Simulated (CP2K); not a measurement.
# revPBE-D3(BJ)/TZV2P-MOLOPT-PBE-GTH (core potential) run of CH6BNO2 (SMILES OBNCO), part 2 of 2

CP2K 2026.2. The steps go on from the part before.

**3. The distorted shape, same level**

The input, calc.inp:

```
&GLOBAL
  PROJECT_NAME calc
  RUN_TYPE ENERGY
  PRINT_LEVEL MEDIUM
&END

&FORCE_EVAL
  METHOD Quickstep
  &DFT
    BASIS_SET_FILE_NAME BASIS_MOLOPT_UZH
    POTENTIAL_FILE_NAME POTENTIAL_UZH
    # Quickstep
    &QS
      METHOD GPW
      EPS_DEFAULT 1.0E-10
    &END
    &MGRID
      CUTOFF 400
      REL_CUTOFF 50
      NGRIDS 4
    &END
    &POISSON
      PERIODIC NONE
      POISSON_SOLVER MULTIPOLE
    &END
    &SCF
      SCF_GUESS ATOMIC
      EPS_SCF 1.0E-06
      MAX_SCF 150
      ADDED_MOS 10
      &DIAGONALIZATION
        ALGORITHM STANDARD
      &END
      &MIXING
        METHOD BROYDEN_MIXING
        ALPHA 0.3
        NBUFFER 8
      &END
    &END
    # functional
    &XC
      &XC_FUNCTIONAL
        &PBE
          PARAMETRIZATION REVPBE
        &END
      &END
      &VDW_POTENTIAL
        POTENTIAL_TYPE PAIR_POTENTIAL
        &PAIR_POTENTIAL
          TYPE DFTD3(BJ)
          PARAMETER_FILE_NAME dftd3.dat
          REFERENCE_FUNCTIONAL revPBE
          R_CUTOFF 15
        &END
      &END
    &END
    &PRINT
      &MOMENTS
        PERIODIC F
        REFERENCE COM
        MAX_MOMENT 1
      &END
      &MO ON
        ENERGIES T
        OCCUPATION_NUMBERS T
        NDIGITS 6
        &EACH
          QS_SCF 0
        &END
        ADD_LAST NUMERIC
      &END
      &HIRSHFELD OFF
      &END
    &END
  &END
  &SUBSYS
    &CELL
      ABC 8.9 10.9 12.5
      PERIODIC NONE
    &END
    &COORD
      O      4.273753     7.406804     7.019040
      B      4.488053     6.315804     7.805741
      N      4.680353     5.025004     7.256640
      C      4.506650     4.556096     5.182260
      O      5.414650     5.366796     4.442960
      H      4.493153     7.224204     6.097740
      H      4.503553     6.455404     8.994640
      H      4.983053     4.273804     7.849840
      H      3.485350     4.754196     4.825260
      H      4.723250     3.493197     5.028960
      H      5.253850     5.224696     3.505360
    &END
    &KIND O
      BASIS_SET TZV2P-MOLOPT-PBE-GTH-q6
      POTENTIAL GTH-PBE-q6
    &END
    &KIND B
      BASIS_SET TZV2P-MOLOPT-PBE-GTH-q3
      POTENTIAL GTH-PBE-q3
    &END
    &KIND N
      BASIS_SET TZV2P-MOLOPT-PBE-GTH-q5
      POTENTIAL GTH-PBE-q5
    &END
    &KIND C
      BASIS_SET TZV2P-MOLOPT-PBE-GTH-q4
      POTENTIAL GTH-PBE-q4
    &END
    &KIND H
      BASIS_SET TZV2P-MOLOPT-PBE-GTH-q1
      POTENTIAL GTH-PBE-q1
    &END
  &END
&END
```

The run is started by

```
OMP_NUM_THREADS=1 cp2k.psmp -i calc.inp -o calc.out
```

Standard output:

```text
CP2K| version string:                                       CP2K version 2026.2
 CP2K| Input file name                                                  calc.inp

 GLOBAL| Basis set file name                                    BASIS_MOLOPT_UZH
 GLOBAL| Potential file name                                       POTENTIAL_UZH
 GLOBAL| Coordinate file name                                      __STD_INPUT__
 GLOBAL| Method name                                                        CP2K
 GLOBAL| Project name                                                       calc
 GLOBAL| Run type                                                         ENERGY
 GLOBAL| FFT library                                                       FFTW3
 GLOBAL| Diagonalization library                                       ScaLAPACK
 GLOBAL| Global print level                                               MEDIUM
 GLOBAL| Total number of message passing processes                             1
 GLOBAL| Number of threads for this process                                    1
 GLOBAL| CPU model name                                                  UNKNOWN

 CELL| Volume [angstrom^3]:                                          1212.625000
 CELL| Vector a [angstrom]:       8.900     0.000     0.000   |a| =     8.900000
 CELL| Vector b [angstrom]:       0.000    10.900     0.000   |b| =    10.900000
 CELL| Vector c [angstrom]:       0.000     0.000    12.500   |c| =    12.500000
 CELL| Angle (b,c), alpha [degree]:                                    90.000000
 CELL| Angle (a,c), beta  [degree]:                                    90.000000
 CELL| Angle (a,b), gamma [degree]:                                    90.000000
 CELL| Numerically orthorhombic:                                             YES
 CELL| Periodicity                                                          NONE

 GENERATE|  Preliminary Number of Bonds generated:                             0
 GENERATE|  Achieved consistency in connectivity generation.

 PW_GRID| Information for grid number                                          1
 PW_GRID| Cutoff [a.u.]                                                     20.4
 PW_GRID| spherical cutoff:                                                   NO
 PW_GRID|   Bounds   1              0      49                Points:          50
 PW_GRID|   Bounds   2              0      49                Points:          50
 PW_GRID|   Bounds   3              0      49                Points:          50
 PW_GRID| Volume element (a.u.^3)  0.6547E-01     Volume (a.u.^3)      8183.1992
 PW_GRID| Grid span                                                    HALFSPACE

 DFT| Spin restricted Kohn-Sham (RKS) calculation                            RKS
 DFT| Multiplicity                                                             1
 DFT| Number of spin states                                                    1
 DFT| Charge                                                                   0
 DFT| Self-interaction correction (SIC)                                       NO
 DFT| Cutoffs: density                                              1.000000E-10
 DFT|          gradient                                             1.000000E-10
 DFT|          tau                                                  1.000000E-10
 DFT|          cutoff_smoothing_range                               0.000000E+00
 DFT| XC density smoothing                                                  NONE
 DFT| XC derivatives                                                          PW

 FUNCTIONAL| PBE:

 vdW POTENTIAL|                                                   Pair Potential
 vdW POTENTIAL|          DFT-D3 (Version 3.1)
 vdW POTENTIAL|          Potential Form: S. Grimme et al, JCP 132: 154104 (2010)
 vdW POTENTIAL|          BJ Damping: S. Grimme et al, JCC 32: 1456 (2011)
 vdW POTENTIAL|          Cutoff Radius [Bohr]:                             28.35
 vdW POTENTIAL|          s6 Scaling Factor:                               1.0000
 vdW POTENTIAL|          a1 Damping Factor:                               0.5238
 vdW POTENTIAL|          s8 Scaling Factor:                               2.3550
 vdW POTENTIAL|          a2 Damping Factor:                               3.5016
 vdW POTENTIAL|          Cutoff for CN calculation:                   0.1000E-05

 QS| Method:                                                                 GPW
 QS| Density plane wave grid type                        NON-SPHERICAL FULLSPACE
 QS| Number of grid levels:                                                    4
 QS| Density cutoff [a.u.]:                                                200.0
 QS| Multi grid cutoff [a.u.]: 1) grid level                               200.0
 QS|                           2) grid level                                66.7
 QS|                           3) grid level                                22.2
 QS|                           4) grid level                                 7.4
 QS| Grid level progression factor:                                          3.0
 QS| Relative density cutoff [a.u.]:                                        25.0
 QS| Interaction thresholds: eps_pgf_orb:                                1.0E-05
 QS|                         eps_filter_matrix:                          0.0E+00
 QS|                         eps_core_charge:                            1.0E-12
 QS|                         eps_rho_gspace:                             1.0E-10
 QS|                         eps_rho_rspace:                             1.0E-10
 QS|                         eps_gvg_rspace:                             1.0E-05
 QS|                         eps_ppl:                                    1.0E-02
[... 178 lines left out ...]
  Step     Update method      Time    Convergence         Total energy    Change
[... 1 line left out ...]
  Decoupling Energy:                                              -0.0000146482
[... 1 line left out ...]
  Decoupling Energy:                                               0.0000084845
[... 1 line left out ...]
  Decoupling Energy:                                               0.0000527067
[... 1 line left out ...]
  Decoupling Energy:                                               0.0001325885
[... 1 line left out ...]
  Decoupling Energy:                                               0.0002132460
[... 1 line left out ...]
  Decoupling Energy:                                               0.0002830967
[... 1 line left out ...]
  Decoupling Energy:                                               0.0003322269
[... 1 line left out ...]
  Decoupling Energy:                                               0.0004130588
[... 1 line left out ...]
  Decoupling Energy:                                               0.0004528837
[... 1 line left out ...]
  Decoupling Energy:                                               0.0004694856
[... 1 line left out ...]
  Decoupling Energy:                                               0.0004729739
[... 1 line left out ...]
  Decoupling Energy:                                               0.0004705689
[... 1 line left out ...]
  Decoupling Energy:                                               0.0004694299
[... 1 line left out ...]
  Decoupling Energy:                                               0.0004682356
[... 1 line left out ...]
  Decoupling Energy:                                               0.0004678392
[... 1 line left out ...]
  Decoupling Energy:                                               0.0004675356
[... 1 line left out ...]
  Decoupling Energy:                                               0.0004673044
[... 1 line left out ...]
  Decoupling Energy:                                               0.0004671741
[... 1 line left out ...]
  Decoupling Energy:                                               0.0004669990
[... 1 line left out ...]
  Decoupling Energy:                                               0.0004668846
[... 1 line left out ...]
  Decoupling Energy:                                               0.0004667725
[... 1 line left out ...]
  Decoupling Energy:                                               0.0004667432
[... 1 line left out ...]
  Decoupling Energy:                                               0.0004667198
[... 1 line left out ...]
  Decoupling Energy:                                               0.0004667113
[... 1 line left out ...]
  Decoupling Energy:                                               0.0004667082
[... 1 line left out ...]
  Decoupling Energy:                                               0.0004667075
[... 1 line left out ...]
  Decoupling Energy:                                               0.0004667075
[... 2 lines left out ...]
  *** SCF run converged in    27 steps ***

  Electronic density on regular grids:        -29.9999999997        0.0000000003
  Core density on regular grids:               29.9999999982       -0.0000000018
  Total charge density on r-space grids:       -0.0000000016
  Total charge density g-space grids:          -0.0000000016

  Overlap energy of the core charge distribution:               0.00000371927960
  Self energy of the core charge distribution:               -135.75478445900495
  Core Hamiltonian energy:                                     40.09182689342843
  Hartree energy:                                              56.04049337087306
  Exchange-correlation energy:                                -14.49957510381300
  Dispersion energy:                                           -0.01665432440149

  Total energy:                                               -54.13868990363836

 MO| EIGENVALUES AND OCCUPATION NUMBERS
 MO|
 MO|  Index      Eigenvalue [a.u.]        Eigenvalue [eV]             Occupation
 MO|      1              -0.976096             -26.560911               2.000000
 MO|      2              -0.915183             -24.903403               2.000000
 MO|      3              -0.734422             -19.984627               2.000000
[... 21 lines of this table left out ...]
 MO|     25               0.126630               3.445773               0.000000
 MO| Sum:                                                              30.000000
 MO| E(Fermi):           -0.211262 a.u.         -5.748719 eV
 MO| Band gap:            0.101467 a.u.          2.761044 eV

 !-----------------------------------------------------------------------------!
                     Mulliken Population Analysis

 #  Atom  Element  Kind  Atomic population                           Net charge
       1     O        1          6.362749                             -0.362749
       2     B        2          2.451870                              0.548130
       3     N        3          5.420453                             -0.420453
[... 7 lines of this table left out ...]
      11     H        5          0.921652                              0.078348
 # Total charge                             30.000000                 -0.000000

 !-----------------------------------------------------------------------------!

 ELECTRIC/MAGNETIC MOMENTS
  Reference Point [Bohr]              8.85550645     10.83817325     11.81784058
  Charges
    Electronic=    -30.00000000    Core=    30.00000000    Total=    -0.00000000
  Dipoles are based on the traditional operator.
  Dipole moment [Debye]
    X= -0.2910169E+00 Y= -0.3081053E+01 Z= -0.3652941E+01  Total=      4.7876463

 ENERGY| Total FORCE_EVAL ( QS ) energy [hartree]            -54.138689903638358

 MEMORY| Estimated peak process memory [MiB]                                1664

 -------------------------------------------------------------------------------
 ----                             MULTIGRID INFO                            ----
 -------------------------------------------------------------------------------
 count for grid        1:          93940          cutoff [a.u.]          200.00
 count for grid        2:          48467          cutoff [a.u.]           66.67
 count for grid        3:          27354          cutoff [a.u.]           22.22
 count for grid        4:           8868          cutoff [a.u.]            7.41
 total gridlevel count  :         178629

 -------------------------------------------------------------------------------
 -                                                                             -
 -                                T I M I N G                                  -
 -                                                                             -
 -------------------------------------------------------------------------------
 SUBROUTINE                       CALLS  ASD         SELF TIME        TOTAL TIME
                                MAXIMUM       AVERAGE  MAXIMUM  AVERAGE  MAXIMUM
 CP2K                                 1  1.0    0.140    0.140   55.808   55.808
 qs_energies                          1  2.0    0.000    0.000   54.943   54.943
 scf_env_do_scf                       1  3.0    0.000    0.000   54.113   54.113
 scf_env_do_scf_inner_loop           27  4.0    0.002    0.002   54.113   54.113
 qs_ks_update_qs_env                 27  5.0    0.000    0.000   39.590   39.590
 rebuild_ks_matrix                   27  6.0    0.000    0.000   39.587   39.587
 qs_ks_build_kohn_sham_matrix        27  7.0    0.003    0.003   39.587   39.587
 qs_vxc_create                       27  8.0    0.001    0.001   29.967   29.967
 xc_vxc_pw_create                    27  9.0    0.290    0.290   29.966   29.966
 fft_wrap_pw1pw2                    491 10.1    0.008    0.008   28.054   28.054
 fft_wrap_pw1pw2_200                326 11.4    3.398    3.398   27.310   27.310
 xc_rho_set_and_dset_create          27 10.0    0.202    0.202   18.554   18.554
 xc_pw_derive                       162 11.0    0.002    0.002   14.968   14.968
 fft3d_s                            492 12.1   14.467   14.467   14.477   14.477
 xc_functional_eval                  27 11.0    0.000    0.000   12.202   12.202
 -------------------------------------------------------------------------------

 -------------------------------------------------------------------------------
```

Run time: 56 s. Hardware: 1 thread of Arm Neoverse V1, shared host; peak memory 1.7 GiB.

**4. Outcome**

What follows sums up all 2 parts.

At revPBE-D3(BJ)/TZV2P-MOLOPT-PBE-GTH (core potential):

| quantity | value |
| --- | --- |
| first shape: total energy | -54.23556 Eh |
| first shape: dipole moment | 3.80 D |
| first shape: HOMO energy | -6.15 eV |
| first shape: LUMO energy | -0.14 eV |
| first shape: HOMO–LUMO gap | 6.01 eV |
| first shape: dispersion energy | -47.79 kJ/mol |
| distorted shape: total energy | -54.13869 Eh |
| distorted shape: dipole moment | 4.79 D |
| distorted shape: HOMO energy | -5.75 eV |
| distorted shape: LUMO energy | -2.99 eV |
| distorted shape: HOMO–LUMO gap | 2.76 eV |
| distorted shape: dispersion energy | -43.73 kJ/mol |
| energy change with the N3–C4 bond stretched from 1.423 to 2.134 Å | 2.636 eV |

In words: With the N3–C4 bond stretched from 1.423 to 2.134 Å the energy rises by 2.64 eV (254 kJ/mol). The first shape isn't relaxed at this level, so the change isn't measured from a minimum.
